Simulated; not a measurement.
# AlF3, SMILES [F][Al]([F])[F]: a single point in a Gaussian basis

Program: an electronic-structure code through its Python package.

Script `energy_alf3.py`:
```python
# -*- coding: utf-8 -*-
"""Single point of AlF3."""

from dataclasses import dataclass
from pathlib import Path
import logging
import sys

import dft

logging.basicConfig(stream=sys.stdout, format="%(name)s: %(message)s")
logger = logging.getLogger("alf3")
logger.setLevel(logging.INFO)


@dataclass(frozen=True)
class RunConfig:
    basis: str = "def2-SVPD"
    xc: str = "B3LYP"


cfg = RunConfig()

geometry_ang = [
    ("F", (0.9902, -0.8411, 1.3192)),
    ("Al", (-0.0098, -0.011, -0.0067)),
    ("F", (-1.6331, -0.685, -0.511)),
    ("F", (0.7082, 1.4769, -0.8218)),
]
system = dft.Crystal.molecule()
for symbol, xyz in geometry_ang:
    system = system.atom(symbol, xyz)

setup = (
    system.calculation()
    .basis(gaussian=cfg.basis)
    .functional(cfg.xc)
    .orbitals()
)
res = setup.run(threads=1, runs_dir="out")
report = res.report

logger.info("reference energy %16.6f eV" % report["reference_energy_ev"])
logger.info("total energy     %16.6f eV" % report["free_energy_ev"])
print("occupied orbitals outside the frozen core (up, down):", report["n_occupied"], " frozen:", report["n_frozen"], " virtual:", report["n_virtual"])

field = report["mean_field"]
print("<S^2> =", round(abs(field["state"]["spin_squared"]), 4), " all-electron relativity setting:", field["relativity"])
print("passes:", field["passes"])
if "symmetry" in field:
    print("occupied orbitals by irrep:", field["symmetry"]["occupied"])

lines = Path(report["orbitals_path"]).read_text().splitlines()
field_of = lambda key: [line.split("=")[1].strip() for line in lines if line.startswith(key)]
orbitals = [(27.211386 * float(e), s, float(n)) for e, s, n in zip(field_of("Ene="), field_of("Spin="), field_of("Occup="))]
homo = max(e for e, _, n in orbitals if n > 0.5)
lumo = min(e for e, _, n in orbitals if n < 0.5)
for e, spin, n in sorted(orbitals):
    if homo - 15 < e < lumo + 5:
        logger.info(f"{spin:6s} {e:10.3f} eV  occupation {n:.0f}")
```

```console
$ python energy_alf3.py
alf3: reference energy    -14745.075419 eV
alf3: total energy        -14745.075419 eV
occupied orbitals outside the frozen core (up, down): [20, 20]  frozen: 0  virtual: [73, 73]
<S^2> = 0.0  all-electron relativity setting: none
passes: {'evaluations': 13, 'products': 13}
occupied orbitals by irrep: [{'A': 20}, {'A': 20}]
alf3: Alpha     -13.908 eV  occupation 2
alf3: Alpha     -12.784 eV  occupation 2
alf3: Alpha     -12.658 eV  occupation 2
alf3: Alpha     -11.983 eV  occupation 2
alf3: Alpha     -11.792 eV  occupation 2
alf3: Alpha     -11.689 eV  occupation 2
alf3: Alpha     -11.670 eV  occupation 2
alf3: Alpha     -11.540 eV  occupation 2
alf3: Alpha     -11.314 eV  occupation 2
alf3: Alpha      -3.562 eV  occupation 0
alf3: Alpha      -1.750 eV  occupation 0
alf3: Alpha       0.796 eV  occupation 0
alf3: Alpha       0.815 eV  occupation 0
alf3: Alpha       0.932 eV  occupation 0
```

The settings weren't tested for convergence. The geometry is a force-field or estimated start, not a minimum of this method, and the basis set is short of its limit. Alpha marks a spatial orbital of a restricted run, filled by both spins. b3lyp holds the VWN-RPA fit, as in Gaussian; the form of ORCA and Turbomole is b3lyp5. Levels such as HOMO and LUMO are orbital energies: with these approximate functionals they aren't the ionisation energy and electron affinity, and their gap isn't the fundamental gap. Wall time of the script: 2.6 s on 1 thread of Arm Neoverse V1, with other jobs on the host, peak memory 0.21 GiB.

(A comment or docstring line of the script was reworded after the run, the code is as it ran; lines on the test bed's own set-up are left out of the output.)
